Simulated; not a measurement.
# KY3Hg: one candidate of a structure search

Where does this trial cell of KY3Hg go when cell and atoms are let free?

Computed with an electronic-structure code (DFT PBE, scalar-relativistic, plane waves, PAW, unless a step's input says otherwise).

### Step 1. The starting structure

The structure is cubic, space group Pm-3m (No. 221). Conventional cell: a = 5.405 Å, b = 5.405 Å, c = 5.405 Å, α = 90.00°, β = 90.00°, γ = 90.00°. K (site symmetry m-3m) has 6 Y at 2.70 Å in its first shell of neighbours. Y (site symmetry 4/mmm) has 2 K at 2.70 Å in its first shell of neighbours. Hg (site symmetry m-3m) has 12 Y at 3.82 Å in its first shell of neighbours.

Structure file:

```
K Y Hg
1.0
     5.40545    0.00000    0.00000
     0.00000    5.40545    0.00000
     0.00000    0.00000    5.40545
K Y Hg
1 3 1
Direct
  0.50000 0.50000 0.50000
  0.00000 0.50000 0.50000
  0.50000 0.00000 0.50000
  0.50000 0.50000 0.00000
  0.00000 0.00000 0.00000
```

A structure generator made this guess: random cell by space group and Wyckoff sites (Pm-3m, No. 221). Its size is a rough estimate.

### Step 2. Probe: one point on a coarse mesh

File input.yaml:

```yaml
crystal:
  lattice:
    - [5.40544515, 0.0, 0.0]
    - [0.0, 5.40544515, 0.0]
    - [0.0, 0.0, 5.40544515]
  atoms:
    - { symbol: K, position: [0.5, 0.5, 0.5] }
    - { symbol: "Y", position: [0.0, 0.5, 0.5] }
    - { symbol: "Y", position: [0.5, 0.0, 0.5] }
    - { symbol: "Y", position: [0.5, 0.5, 0.0] }
    - { symbol: Hg, position: [0.0, 0.0, 0.0] }
basis:
  ecutwfc: 420
kpoints:
  mp_grid: { grid: [4, 4, 4] }
hamiltonian:
  xc: pbe
scf:
  occupations: { method: gaussian, width: 0.1 }
  lower_state_search: "off"
output:
  forces: true
  stress: true
  eigenvalues: true
```

Started as:

```console
$ dft run input.yaml --threads 1 --pin off --max-ram 2560MiB --backend cpu --events-out ev --progress --plain --runs-dir out
```

Standard output, cut to the lines that bear on the results:

```text
Warning: RAYON_NUM_THREADS=1 ignored (pool sized by the plan → 1); use --threads N
[...]
Pseudopotentials: kind: paw
Pseudopotential: K, paw, valence charge 9, recommended cutoff 420 eV (normal), K.paw
Pseudopotential: Y, paw, valence charge 11, recommended cutoff 420 eV (normal), Y.paw
Pseudopotential: Hg, paw, valence charge 20, recommended cutoff 420 eV (normal), Hg.paw
Functional definition: PBE
[...]
Crystal: 5 atoms, lattice volume = 157.941 Å³
Basis set: ecut = 420 eV, 3071 PW (Γ), exchange–correlation on 80×80×80 points (8 copies of the dense FFT grid, shifted against one another)
Bands: 38, of which v1, the nominal top of the filled ones, is band 31 counted from 1 (30 counted from 0)
Symmetry: 48 space group operations
Space group: Pm-3m (ITA 221), of the structure as read, at distance tolerance 5.4e-5 Å
k-points: 10 of 64
[...]
SCF iter   1: F=—  HF=-26891.452315 eV  |F-HF|=—  |Δ(HF+E_count)|=         —  Δρ=6.53e-3  dr2=1.06e-1  ethr=1.77e-3  ⟨swp⟩=6.5  Hψ=1394  notcnv=0
[...]
SCF iter   7: F=-26891.425055 eV  HF=-26891.425055 eV  |F-HF|=1.38e-8  |Δ(HF+E_count)|=   1.55e-7  Δρ=4.65e-6  dr2=4.87e-8  ethr=1.61e-10  ⟨swp⟩=9.6  Hψ=1494  notcnv=0
[...]
SCF converged after 7 iterations
Free energy (F): -26891.425055 eV
[...]
E sigma→0 (E₀):  -26891.413083 eV
Entropy (-TS):   -0.023943 eV (-4.789 meV/atom)
Fermi energy:    9.168751 eV
[...]
--- Forces (eV/Å), atoms counted from 1 ---
  atom   1  K      0.00000000    -0.00000000    -0.00000000
  atom   2  Y      0.00000000     0.00000000     0.00000000
  atom   3  Y      0.00000000    -0.00000000    -0.00000000
  atom   4  Y      0.00000000    -0.00000000     0.00000000
  atom   5  Hg    -0.00000000    -0.00000000     0.00000000
[...]
--- Stress (GPa, compression-positive) ---
       -0.121634       0.000000       0.000000
        0.000000      -0.121634       0.000000
        0.000000       0.000000      -0.121634
  P = ⅓ Tr σ = -0.1216 GPa (-1.216 kbar)
--- Band table (eV; the first three rows and the last of 10) ---
[...]
```

Run time: 1.8 s. Hardware: 1 thread of Intel Xeon 6975P-C (Granite Rapids), shared host; peak memory 0.47 GiB.

From the probe: pressure -0.1 GPa, largest force 0.00 eV/Å, gap on this mesh none (metal). A guess like this is first relaxed loosely on the coarse mesh.

### Step 3. Rough relaxation on the coarse mesh

Edit input.yaml of step 2 so:

```diff
@@ -24 +24,6 @@
   eigenvalues: true
+relax:
+  adjacent_minimum: "off"
+  f_tol: 0.04
+  max_steps: 70
+  cell: { stress_tol: 0.4 }
```

Started as:

```console
$ dft run input.yaml --threads 1 --pin off --max-ram 2560MiB --backend cpu --events-out ev --progress --plain --runs-dir out
```

Standard output, cut to the lines that bear on the results:

```text
Warning: RAYON_NUM_THREADS=1 ignored (pool sized by the plan → 1); use --threads N
[...]
[... 5 set-up lines as earlier in the session ...]
[...]
Crystal: 5 atoms, lattice volume = 157.941 Å³
Basis set: ecut = 420 eV, 3071 PW (Γ), exchange–correlation on 80×80×80 points (8 copies of the dense FFT grid, shifted against one another)
Bands: 38, of which v1, the nominal top of the filled ones, is band 31 counted from 1 (30 counted from 0)
[... 2 set-up lines as earlier in the session ...]
k-points: 10 of 64
[...]
  atom   5  Hg     0.00000000    -0.00000000    -0.00000000
[...]
--- Stress (GPa, compression-positive) ---
       -0.121655       0.000000       0.000000
        0.000000      -0.121655       0.000000
        0.000000       0.000000      -0.121655
  P = ⅓ Tr σ = -0.1217 GPa (-1.217 kbar)
--- Band table (eV; the first three rows and the last of 10) ---
[...]
--- Relaxed structure (1 steps of the walk, 1 accepted, 1 SCFs on fresh bases) ---
  F+E_penalty+E_count = -26891.42505463 eV   max|allowed force component| = 1.491e-28 eV/Å   (the final SCF, on the basis selected at the relaxed cell)
  cell:  # Å, volume = 157.9408 Å³
    - [5.40544515, 0.0, 0.0]
    - [0.0, 5.40544515, 0.0]
    - [0.0, 0.0, 5.40544515]
  atoms:
    - { symbol: K, position: [0.5000000000000001, 0.5000000000000001, 0.5000000000000001] }
    - { symbol: Y, position: [0.0, 0.5000000000000001, 0.5000000000000001] }
    - { symbol: Y, position: [0.5000000000000001, 0.0, 0.5000000000000001] }
    - { symbol: Y, position: [0.5000000000000001, 0.5000000000000001, 0.0] }
    - { symbol: Hg, position: [0.0, 0.0, 0.0] }
```

Wall time 3.7 s (1 thread of Intel Xeon 6975P-C (Granite Rapids), shared host); peak memory 0.5 GiB.

Relaxation path:

```csv
step,E - E(step 1) (eV/cell),largest force component (eV/Å),pressure (GPa),volume (Å³)
1,0.0000,0.0000,-0.12,157.94
2,0.0000,0.0000,-0.12,157.94
```

Step 1 is the start. Step 2 repeats the geometry before it on a plane-wave basis chosen anew for that cell, so its energy need not be comparable with the rows above.

|  | before | after | change |
| --- | --- | --- | --- |
| a (Å) | 5.405 | 5.405 | 0.0 % |
| b (Å) | 5.405 | 5.405 | 0.0 % |
| c (Å) | 5.405 | 5.405 | 0.0 % |
| volume (Å³/atom) | 31.59 | 31.59 | 0.0 % |
| shortest distance (Å) | 2.703 | 2.703 | 0.0 % |
| space group (0.01 Å) | Pm-3m | Pm-3m | same |

Forces and stress were held to the start's 48 operations: a distortion of lower symmetry was not tested.

(Part 1 of 2 ends here.)
